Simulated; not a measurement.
# InSn2Te3: from a guess to a relaxed structure, part 3 of 3

Where does this trial cell of InSn2Te3 go when cell and atoms are let free?

DFT PBE, scalar-relativistic, plane waves, PAW. The steps go on from the part before.

## 5. A run with other settings

The input, input.yaml:

```yaml
crystal:
  lattice:
    - [0.0, 5.6667084604, 6.0515563584]
    - [3.2106996393, 0.0, 6.0515563584]
    - [3.2106996393, 5.6667084604, 0.0]
  atoms:
    - { symbol: In, position: [0.5, 0.5, 0.5] }
    - { symbol: Sn, position: [0.2540638637, 0.2540638637, 0.7459361363] }
    - { symbol: Sn, position: [0.7459361363, 0.7459361363, 0.2540638637] }
    - { symbol: Te, position: [0.5, 0.5, 0.0] }
    - { symbol: Te, position: [0.0, 0.0, 0.5] }
    - { symbol: Te, position: [0.0, 0.0, 0.0] }
basis:
  ecutwfc: 420
kpoints:
  mp_grid: { grid: [8, 8, 8] }
hamiltonian:
  xc: pbe
scf:
  occupations: { method: gaussian, width: 0.1 }
  conv_thr: 60
  max_iter: 60
output:
  forces: true
  eigenvalues: true
  stress: true
```

On the command line:

```bash
$ dft run input.yaml --threads 1 --pin off --max-ram 2560MiB --backend cpu --events-out ev --progress --plain --runs-dir out
```

What it wrote:

```text
Error: YAML parse error: error: line 21 column 3: unknown field `conv_thr`, expected one of max_iter, algorithm, n_extra_bands, self_checks, convergence, lower_state_search, omitted_lower_state_checks, lower_solution_reach, mixing, occupations, eigensolver, initial_density, exx
  --> <input>:21:3
   |
19 | scf:
20 |   occupations: { method: gaussian, width: 0.1 }
21 |   conv_thr: 60
   |   ^ unknown field `conv_thr`, expected one of max_iter, algorithm, n_extra_bands, self_checks, convergence, lower_state_search, omitted_lower_state_checks, lower_solution_reach, mixing, occupations, eigensolver, initial_density, exx
22 |   max_iter: 60
23 | output:
   |
```

Wall time 0.04 s (1 thread of Intel Xeon at 2.70GHz, shared host); peak memory 0.026 GiB.

## 6. Why it ended so

The program refused the input before any cycle. It says: «line 21 column 3: unknown field `conv_thr`, expected one of max_iter, algorithm, n_extra_bands, self_checks, convergence, ...»

In the input, scf.conv_thr is 60; scf.max_iter is 60. A setting was typed under another program's name, or in the wrong section.


## 7. What came out

This closing draws on all 3 parts. Changes of volume or cell count from the first structure of part 1.

| quantity | value |
| --- | --- |
| symmetry at the end (tolerance 0.05 Å) | space group Fmmm (No. 69) |
| conventional cell | a = 6.421 Å, b = 11.333 Å, c = 12.103 Å, α = 90.00°, β = 90.00°, γ = 90.00° |
| volume | 36.70 Å³/atom |
| energy over the elements, grey Sn | +0.31 eV/atom |
| gap on the mesh | none (metal) |

In words: The space group Fmmm (No. 69) is kept, and the volume per atom grows by 3.9 % from the first guess. The formation energy is positive, so the separate elements lie lower. No finished test with a distortion of lower symmetry is shown, so the end may be a saddle point. Spin-orbit coupling is left out for Te.
